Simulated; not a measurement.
Debugging a test of scalar relativity of GeH4N, SMILES [NH2][GeH2] (Python API).

Script `geh4n_x2c.py`:
```python
# -*- coding: utf-8 -*-
import dft
import numpy as np


def main():
    system = (
        dft.Crystal.molecule()
        .atom("N", [-0.2268, -1.0858, -0.0471])
        .atom("Ge", [-0.4526, 0.812, -0.0976])
        .atom("H", [0.6996, -1.2501, -0.2487])
        .atom("H", [-0.405, -1.3308, 0.9167])
        .atom("H", [-0.0726, 1.3318, -1.5243])
        .atom("H", [0.4994, 1.4589, 0.9548])
    )

    calculation = system.calculation()
    calculation = calculation.functional("b3lyp")
    calculation = calculation.spin("collinear", total=1)
    calculation = calculation.forces()
    sets = {"none": "cc-pVTZ", "scalar": "cc-pVTZ-DK"}
    found = {kind: calculation.basis(gaussian=basis).pseudopotentials(relativity=kind).report for kind, basis in sets.items()}
    for kind, each in found.items():
        dipole = 4.803205 * np.linalg.norm(each["charge_distribution"]["dipole_moment_e_ang"])
        print(f"{kind:7s} E = {each['free_energy_ev']:.4f} eV  dipole {dipole:.3f} D  largest force component {np.abs(each['forces_ev_ang']).max():.4f} eV/A")
    print(f"relativity lowers the total energy by {found['none']['free_energy_ev'] - found['scalar']['free_energy_ev']:.3f} eV")


if __name__ == "__main__":
    main()
```

```console
$ python geh4n_x2c.py
Traceback (most recent call last):
  File "geh4n_x2c.py", line 30, in <module>
    main()
    ~~~~^^
  File "geh4n_x2c.py", line 22, in main
    found = {kind: calculation.basis(gaussian=basis).pseudopotentials(relativity=kind).report for kind, basis in sets.items()}
                   ^^^^^^^^^^^^^^^^^^^^^^^^^^^^^^^^^^^^^^^^^^^^^^^^^^^^^^^^^^^^^^^^^^^^^^^^^^
AttributeError: 'Calculation' object has no attribute 'report'
```

Find the fault and give the corrected script.

The fault: the calculation is never run. The change:

```diff
--- before
+++ after
@@ -21,3 +21,3 @@
     sets = {"none": "cc-pVTZ", "scalar": "cc-pVTZ-DK"}
-    found = {kind: calculation.basis(gaussian=basis).pseudopotentials(relativity=kind).report for kind, basis in sets.items()}
+    found = {kind: calculation.basis(gaussian=basis).pseudopotentials(relativity=kind).run(threads=1).report for kind, basis in sets.items()}
     for kind, each in found.items():
```

With that change:

Running `python geh4n_x2c.py` prints:
```text
none    E = -58075.2323 eV  dipole 1.154 D  largest force component 2.7729 eV/A
scalar  E = -58668.6145 eV  dipole 1.151 D  largest force component 2.7817 eV/A
relativity lowers the total energy by 593.382 eV
```

Notes:
- Total energies depend on the basis set; only differences at equal settings carry meaning.
- The geometry is a force-field or estimated start, not a minimum of this method. The basis set changes with the Hamiltonian (a set recontracted for scalar relativity), and most of the change in the total lies in the cores.
- The run takes the species as open-shell (spin multiplicity 2), which needn't be its ground state.
- b3lyp holds the VWN-RPA fit, as in Gaussian; the form of ORCA and Turbomole is b3lyp5.
- Hardware and time: 11 s on 1 thread of Arm Neoverse V2, on a shared host, peak memory 0.35 GiB.
